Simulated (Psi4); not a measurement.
# BHBr (SMILES [BH]Br): UPBE/aug-cc-pVDZ (sweep point 4)

Aim: the vertical doublet–quartet gap of BHBr at UPBE/aug-cc-pVDZ (sweep point 4), from 2 runs. 

The calculation is run with Psi4 1.11.

4 further runs of the same task are left out: 4 set aside as unsound or not needed.

## (1) Starting point

The species is BHBr (3 atoms), meant as a doublet with charge 0. As SMILES, `[BH]Br`. The coordinates come from a PBE0-D4/def2-TZVP relaxation.

Bond lengths: B1–Br2 1.868 Å, B1–H3 1.193 Å. Angles: Br2–B1–H3 123.6°.

## (2) The energy at UPBE/aug-cc-pVDZ (sweep point 4)

input.dat

```
memory 1600 mb

molecule mol {
  0 2
  B     -0.17857912    -0.98832676    -0.21864131
  Br     2.23176655     1.06429375     1.34132760
  H     -2.07378545    -0.19842124    -1.14763068
  units au
  symmetry c1
}

set globals {
  basis aug-cc-pVDZ
  reference uks
  puream true
  scf_type pk
  dft_radial_points 50
  dft_spherical_points 194
  maxiter 150
}

E, wfn = energy("pbe", return_wfn=True)
```

On the command line:

```sh
$ psi4 -i input.dat -o output.dat -n 1
```

output.dat:

```text
[...]
  Running in c1 symmetry.
[...]
  Nuclear repulsion =   58.623728489698934
[...]
  Multiplicity = 2
[...]
  Nalpha       = 21
  Nbeta        = 20
[...]
    Number of basis functions: 68
[...]
   @UKS iter   1: -2598.90195840657816   -1.36263e+00   9.90885e-03 DIIS/ADIIS
[...]
   @UKS iter   9: -2599.08760099832307   -2.55413e-08   3.86186e-07 DIIS
[...]
   @S^2 Observed:                7.529467446E-01
[...]
    Orbital Energies [Eh]
    ---------------------
    Alpha Occupied:
       1A   -481.057693     2A    -61.870595     3A    -55.784851
       4A    -55.783509     5A    -55.782592     6A     -8.456898
       7A     -6.594352     8A     -6.330382     9A     -6.325373
      10A     -6.322036    11A     -2.529854    12A     -2.528719
      13A     -2.526267    14A     -2.522467    15A     -2.522237
      16A     -0.750791    17A     -0.460379    18A     -0.363097
      19A     -0.311540    20A     -0.303046    21A     -0.180537
    Alpha Virtual:
      22A     -0.120517    23A     -0.009948    24A     -0.000670
      25A      0.019186    26A      0.025383    27A      0.039658
[...]
  @UKS Final Energy: -2599.08760099832307
   => Energetics <=
    Nuclear Repulsion Energy =             58.6237284896989337
    One-Electron Energy =               -3730.4926985844458613
    Two-Electron Energy =                1168.0006456784196871
    DFT Exchange-Correlation Energy =     -95.2192765819954872
    Empirical Dispersion Energy =           0.0000000000000000
    VV10 Nonlocal Energy =                  0.0000000000000000
    Total Energy =                      -2599.0876009983230688
[...]
 Multipole Moments:
 ------------------------------------------------------------------------------------
     Multipole            Electronic (a.u.)      Nuclear  (a.u.)        Total (a.u.)
 ------------------------------------------------------------------------------------
 L = 1.  Multiply by 2.5417464519 to convert [e a0] to [Debye]
 Dipole X            :          2.7721582           -2.8160972           -0.0439390
 Dipole Y            :          0.9770616           -0.7678435            0.2092181
 Dipole Z            :         -0.0000000            0.0000000           -0.0000000
 Magnitude           :                                                    0.2137823
[...]
```

Wall time 17 s (1 thread of Intel Xeon Platinum 8175M at 2.50GHz (Skylake/Cascade Lake), shared host); peak memory 0.49 GiB.

## (3) The quartet, same level

job.in

```
memory 1600 mb

molecule {
  0 4
  B     -0.17857912    -0.98832676    -0.21864131
  Br     2.23176655     1.06429375     1.34132760
  H     -2.07378545    -0.19842124    -1.14763068
  units au
  symmetry c1
}

set {
  basis                aug-cc-pVDZ
  reference            uks
  puream               true
  scf_type             pk
  dft_radial_points    50
  dft_spherical_points 194
  maxiter              150
}

energy('pbe')
```

On the command line:

```sh
$ psi4 job.in job.out -n 1
```

job.out:

```text
[...]
  Running in c1 symmetry.
[...]
  Nuclear repulsion =   58.623728489698934
[...]
  Multiplicity = 4
[...]
  Nalpha       = 22
  Nbeta        = 19
[...]
    Number of basis functions: 68
[...]
   @UKS iter   1: -2598.63548979140569   -1.09616e+00   1.03483e-02 ADIIS/DIIS
[...]
   @UKS iter  12: -2598.90787478391258   -9.45329e-09   1.63833e-07 DIIS
[...]
   @S^2 Observed:                3.752881180E+00
[...]
    Orbital Energies [Eh]
    ---------------------
    Alpha Occupied:
       1A   -481.121497     2A    -61.932613     3A    -55.849520
       4A    -55.845383     5A    -55.843614     6A     -8.518810
       7A     -6.537962     8A     -6.397715     9A     -6.386318
      10A     -6.379768    11A     -2.595844    12A     -2.594305
      13A     -2.589191    14A     -2.580636    15A     -2.580279
      16A     -0.803849    17A     -0.481236    18A     -0.387577
      19A     -0.366619    20A     -0.344588    21A     -0.173133
      22A     -0.124394
    Alpha Virtual:
      23A     -0.024467    24A     -0.006640    25A      0.013740
[...]
  @UKS Final Energy: -2598.90787478391258
   => Energetics <=
    Nuclear Repulsion Energy =             58.6237284896989337
    One-Electron Energy =               -3728.5048239491434288
    Two-Electron Energy =                1166.1817130162132798
    DFT Exchange-Correlation Energy =     -95.2084923406814880
    Empirical Dispersion Energy =           0.0000000000000000
    VV10 Nonlocal Energy =                  0.0000000000000000
    Total Energy =                      -2598.9078747839125754
[...]
 Multipole Moments:
 ------------------------------------------------------------------------------------
     Multipole            Electronic (a.u.)      Nuclear  (a.u.)        Total (a.u.)
 ------------------------------------------------------------------------------------
 L = 1.  Multiply by 2.5417464519 to convert [e a0] to [Debye]
 Dipole X            :          3.4098610           -2.8160972            0.5937638
 Dipole Y            :          1.4540460           -0.7678435            0.6862025
 Dipole Z            :         -0.0000000            0.0000000           -0.0000000
 Magnitude           :                                                    0.9074300
[...]
```

It took 18 s on 1 thread of Intel Xeon Platinum 8175M at 2.50GHz (Skylake/Cascade Lake), shared host; peak memory 0.49 GiB.

## (4) Results

Level: UPBE/aug-cc-pVDZ (sweep point 4).

```
                                        quantity           value
                           doublet: total energy  -2599.08760 Eh
                          doublet: dipole moment          0.54 D
     doublet: HOMO energy (highest over α and β)        -4.91 eV
      doublet: LUMO energy (lowest over α and β)        -3.28 eV
                                   doublet: ⟨S²⟩           0.753
                           quartet: total energy  -2598.90787 Eh
                          quartet: dipole moment          2.31 D
     quartet: HOMO energy (highest over α and β)        -3.38 eV
                                   quartet: ⟨S²⟩           3.753
vertical energy of the quartet above the doublet        4.891 eV
```

**Reading.** At this shape the quartet lies 4.89 eV (472 kJ/mol) above the doublet.
